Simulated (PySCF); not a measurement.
# C2H3BO2: NMR shifts at several levels of theory, part 2 of 2

PySCF 2.14.0. Atoms count from 0. The steps go on from the part before.

## 10. NMR shieldings: LC-wPBE/pcSseg-2

The job: settings as JSON, then the geometry in Å.

```
{"job": {"kind": "nmr", "xc": "LC-wPBE", "basis": "pcSseg-2", "pop": false}, "charge": 0, "multiplicity": 1}
C      2.284093     0.281482    -0.043173
C      1.078243     0.132581    -0.021032
B     -0.451040    -0.058859     0.004148
O     -0.980667    -0.782972     1.028277
O     -1.170719     0.507884    -1.002927
H      3.350814     0.415425    -0.064897
H     -1.936324    -0.886454     1.002978
H     -2.121391     0.371369    -0.954027
```

With the program's defaults for keys left out, this is: GIAO LC-wPBE/pcSseg-2 NMR shielding, non-relativistic, gas phase.

Standard output:

```text
coarse grid: 7296 points
cycle   1  E = -253.1602460836  dE =  7.561e-01  |g| = 8.790e-01  |ddm| = 2.057e+00
cycle   2  E = -253.1872666765  dE = -2.702e-02  |g| = 8.662e-01  |ddm| = 9.265e-01
cycle   3  E = -253.3035984387  dE = -1.163e-01  |g| = 5.921e-02  |ddm| = 3.936e-01
cycle   4  E = -253.3043834996  dE = -7.851e-04  |g| = 2.456e-02  |ddm| = 6.779e-02
cycle   5  E = -253.3045083489  dE = -1.248e-04  |g| = 1.336e-02  |ddm| = 3.698e-02
cycle   6  E = -253.3045506753  dE = -4.233e-05  |g| = 2.692e-03  |ddm| = 1.343e-02
cycle   7  E = -253.3045528078  dE = -2.132e-06  |g| = 5.573e-04  |ddm| = 3.548e-03
final grid: 72160 points
cycle   8  E = -253.2955413828  dE = -9.973e-05  |g| = 3.052e-03  |ddm| = 5.968e-02
cycle   9  E = -253.2955427355  dE = -1.353e-06  |g| = 1.080e-03  |ddm| = 3.408e-03
cycle  10  E = -253.2955429917  dE = -2.562e-07  |g| = 5.267e-04  |ddm| = 2.243e-03
cycle  11  E = -253.2955430452  dE = -5.345e-08  |g| = 2.339e-04  |ddm| = 6.354e-04
cycle  12  E = -253.2955430580  dE = -1.283e-08  |g| = 3.390e-05  |ddm| = 2.094e-04
cycle  13  E = -253.2955430585  dE = -4.646e-10  |g| = 1.375e-05  |ddm| = 7.023e-05
converged SCF energy = -253.2955430585

GIAO shielding tensors (ppm)
atom      isotropic    diamagn.    paramagn.     s11        s22        s33       span
  0 C       86.125     264.723    -178.598     -2.201     11.608    248.969    251.170
  1 C       94.290     264.380    -170.090    -11.436      1.037    293.268    304.703
  2 B       78.662     193.604    -114.942     62.800     78.763     94.423     31.624
  3 O      215.473     382.375    -166.903    116.741    264.463    265.213    148.472
  4 O      215.279     382.380    -167.101    116.545    264.206    265.085    148.540
  5 H       29.298      31.733      -2.435     24.506     24.704     38.682     14.176
  6 H       28.330      31.145      -2.815     22.739     24.239     38.014     15.275
  7 H       28.325      31.143      -2.818     22.737     24.219     38.020     15.283
```

It took 24 s on 1 thread of Arm Neoverse V1, shared host; peak memory 0.87 GiB.

In short: δ C0 102.2, C1 94.0, B2 20.3, O3 117.3, H6 2.99, H5 2.02 ppm (means over like atoms).

## 11. NMR shieldings: PBE0/STO-3G

Same as in step 10 but for these lines:

```diff
@@ -1,2 +1,2 @@
-{"job": {"kind": "nmr", "xc": "LC-wPBE", "basis": "pcSseg-2", "pop": false}, "charge": 0, "multiplicity": 1}
+{"job": {"kind": "nmr", "xc": "PBE0", "basis": "STO-3G", "pop": true}, "charge": 0, "multiplicity": 1}
 C      2.284093     0.281482    -0.043173
```

With the program's defaults for keys left out, this is: GIAO PBE0/STO-3G NMR shielding, non-relativistic, gas phase.

Standard output:

```text
coarse grid: 7296 points
cycle   1  E = -249.6041340098  dE =  8.865e-01  |g| = 6.446e-01  |ddm| = 3.906e+00
cycle   2  E = -249.5947513126  dE =  9.383e-03  |g| = 7.125e-01  |ddm| = 1.636e+00
cycle   3  E = -249.7346506694  dE = -1.399e-01  |g| = 2.071e-01  |ddm| = 9.087e-01
cycle   4  E = -249.7455187264  dE = -1.087e-02  |g| = 5.660e-02  |ddm| = 2.418e-01
cycle   5  E = -249.7464444357  dE = -9.257e-04  |g| = 2.834e-03  |ddm| = 6.260e-02
cycle   6  E = -249.7464476147  dE = -3.179e-06  |g| = 2.824e-04  |ddm| = 4.831e-03
final grid: 72160 points
cycle   7  E = -249.7163574148  dE = -8.534e-06  |g| = 4.602e-03  |ddm| = 1.547e-02
cycle   8  E = -249.7163577775  dE = -3.627e-07  |g| = 4.541e-03  |ddm| = 1.128e-02
cycle   9  E = -249.7163641954  dE = -6.418e-06  |g| = 2.588e-04  |ddm| = 5.561e-03
cycle  10  E = -249.7163642023  dE = -6.868e-09  |g| = 2.211e-04  |ddm| = 4.523e-04
cycle  11  E = -249.7163642155  dE = -1.330e-08  |g| = 9.483e-06  |ddm| = 2.173e-04
cycle  12  E = -249.7163642156  dE = -3.354e-11  |g| = 2.393e-06  |ddm| = 1.876e-05
converged SCF energy = -249.7163642156

GIAO shielding tensors (ppm)
atom      isotropic    diamagn.    paramagn.     s11        s22        s33       span
  0 C      153.890     264.912    -111.022    107.362    107.910    246.398    139.037
  1 C      166.679     263.764     -97.084    103.251    108.675    288.113    184.862
  2 B      113.013     201.784     -88.772     95.241    118.272    125.526     30.285
  3 O      268.929     376.295    -107.366    151.804    286.666    368.317    216.513
  4 O      268.782     376.310    -107.528    151.651    286.342    368.354    216.702
  5 H       29.688      30.495      -0.808     25.070     25.585     38.408     13.338
  6 H       29.834      29.708       0.126     26.052     28.241     35.210      9.158
  7 H       29.825      29.708       0.118     26.030     28.242     35.204      9.174
```

It took 1.6 s on 1 thread of Arm Neoverse V1, shared host; peak memory 0.47 GiB.

Key values: δ C0 80.8, C1 68.0, B2 15.7, O3 72.9, H5 2.92, H6 2.78 ppm (means over like atoms).

## 12. NMR shieldings: PBE0/6-31G

Same as in step 11 but for these lines:

```diff
@@ -1,2 +1,2 @@
-{"job": {"kind": "nmr", "xc": "PBE0", "basis": "STO-3G", "pop": true}, "charge": 0, "multiplicity": 1}
+{"job": {"kind": "nmr", "xc": "PBE0", "basis": "6-31G", "pop": true}, "charge": 0, "multiplicity": 1}
 C      2.284093     0.281482    -0.043173
```

With the program's defaults for keys left out, this is: GIAO PBE0/6-31G NMR shielding, non-relativistic, gas phase.

Standard output:

```text
coarse grid: 7296 points
cycle   1  E = -252.8765044186  dE =  7.692e-01  |g| = 8.352e-01  |ddm| = 2.983e+00
cycle   2  E = -252.7656221181  dE =  1.109e-01  |g| = 1.148e+00  |ddm| = 1.941e+00
cycle   3  E = -253.0174381089  dE = -2.518e-01  |g| = 1.226e-01  |ddm| = 1.087e+00
cycle   4  E = -253.0200745058  dE = -2.636e-03  |g| = 7.768e-02  |ddm| = 1.593e-01
cycle   5  E = -253.0215716501  dE = -1.497e-03  |g| = 1.473e-02  |ddm| = 7.913e-02
cycle   6  E = -253.0216320937  dE = -6.044e-05  |g| = 1.214e-03  |ddm| = 1.477e-02
cycle   7  E = -253.0216325115  dE = -4.177e-07  |g| = 3.285e-04  |ddm| = 1.890e-03
final grid: 72160 points
cycle   8  E = -252.9794801520  dE = -1.198e-05  |g| = 4.792e-03  |ddm| = 1.313e-02
cycle   9  E = -252.9794782841  dE =  1.868e-06  |g| = 5.978e-03  |ddm| = 9.478e-03
cycle  10  E = -252.9794858202  dE = -7.536e-06  |g| = 6.984e-04  |ddm| = 4.980e-03
cycle  11  E = -252.9794859284  dE = -1.082e-07  |g| = 2.107e-04  |ddm| = 8.356e-04
cycle  12  E = -252.9794859379  dE = -9.515e-09  |g| = 8.168e-05  |ddm| = 2.251e-04
cycle  13  E = -252.9794859397  dE = -1.716e-09  |g| = 1.425e-05  |ddm| = 8.801e-05
cycle  14  E = -252.9794859397  dE = -5.866e-11  |g| = 3.634e-06  |ddm| = 1.810e-05
converged SCF energy = -252.9794859397

GIAO shielding tensors (ppm)
atom      isotropic    diamagn.    paramagn.     s11        s22        s33       span
  0 C      113.075     277.880    -164.805     39.472     48.418    251.336    211.864
  1 C      118.534     259.177    -140.643     31.854     34.183    289.565    257.711
  2 B       96.972     200.984    -104.012     90.080     92.960    107.876     17.796
  3 O      211.619     388.379    -176.760    112.925    257.604    264.329    151.404
  4 O      211.443     388.387    -176.944    112.783    257.356    264.190    151.406
  5 H       30.251      29.612       0.639     25.920     26.126     38.706     12.787
  6 H       29.913      29.384       0.529     25.494     25.620     38.626     13.132
  7 H       29.906      29.381       0.525     25.472     25.617     38.630     13.157
```

Wall time 3 s (1 thread of Arm Neoverse V1, shared host); peak memory 0.47 GiB.

Key values: δ C0 86.5, C1 81.0, B2 16.2, O3 107.0, H6 2.70, H5 2.36 ppm (means over like atoms).

## 13. Comparing the runs: NMR shifts

Shifts (ppm), means over like atoms, with basis size and wall time:

```csv
run,C0,C1,H6,H5,B2,O3,functions,time
PBE0/pcSseg-2,95.6,89.0,2.89,1.97,19.0,122.9,222,14 s
mPW1PW91/pcSseg-2,95.4,88.7,2.88,1.97,19.0,121.8,222,14 s
WP04/pcSseg-2,88.1,81.3,2.94,1.86,19.3,109.1,222,13 s
B97-2/pcSseg-2,92.2,85.9,2.82,1.96,18.4,117.7,222,13 s
BHandHLYP/pcSseg-2,96.1,87.6,2.87,2.13,20.8,111.6,222,13 s
CAM-B3LYP/pcSseg-2,96.4,90.0,2.92,2.03,20.1,121.2,222,18 s
wB97X-D/pcSseg-2,96.6,89.4,2.84,2.03,19.1,116.5,222,17 s
LC-wPBE/pcSseg-2,102.2,94.0,2.99,2.02,20.3,117.3,222,24 s
PBE0/STO-3G,80.8,68.0,2.78,2.92,15.7,72.9,28,1.6 s
PBE0/6-31G,86.5,81.0,2.70,2.36,16.2,107.0,51,3 s
```

## 14. Results

The summary covers parts 1 to 2.

| quantity | value |
| --- | --- |
| point group | C2v |
| rotational constants (main isotopes) | 10.24, 3.67, 2.70 GHz |
| ¹³C shifts against TMS (PBE0/pcSseg-2) | 95.6, 89.0 ppm |
| ¹H shifts against TMS (PBE0/pcSseg-2, means over atoms taken as alike) | 2.89, 1.97 ppm |
| ¹¹B shifts against BF3·OEt2 (PBE0/pcSseg-2) | 19.0 ppm |
| ¹⁷O shifts against H2O (PBE0/pcSseg-2, means over atoms taken as alike) | 122.9 ppm |
| range of the shift of O3 | 72.9 to 122.9 ppm |
| property runs in this session | 10, of which 0 failed and 1 gave unsound results |

What this shows: Single values in the summary come from the first run of each kind that ended normally (PBE0/pcSseg-2), which need not be the best level. The optimisation took 7 steps and gained 0.102 eV; among the close pairs (by a distance rule), C0–H5 changed most, from 1.030 to 1.075 Å. No frequency check was run at this level, so the end point may be a saddle. At PBE0/pcSseg-2: The widest tensor belongs to C1: span 297 ppm, with a paramagnetic part of -170 ppm. Across the 10 runs the shift of O3 (with its like atoms) moves most, between 72.9 (PBE0/STO-3G) and 122.9 ppm (PBE0/pcSseg-2). A minimal basis is unusable for shieldings, so that end is no result.
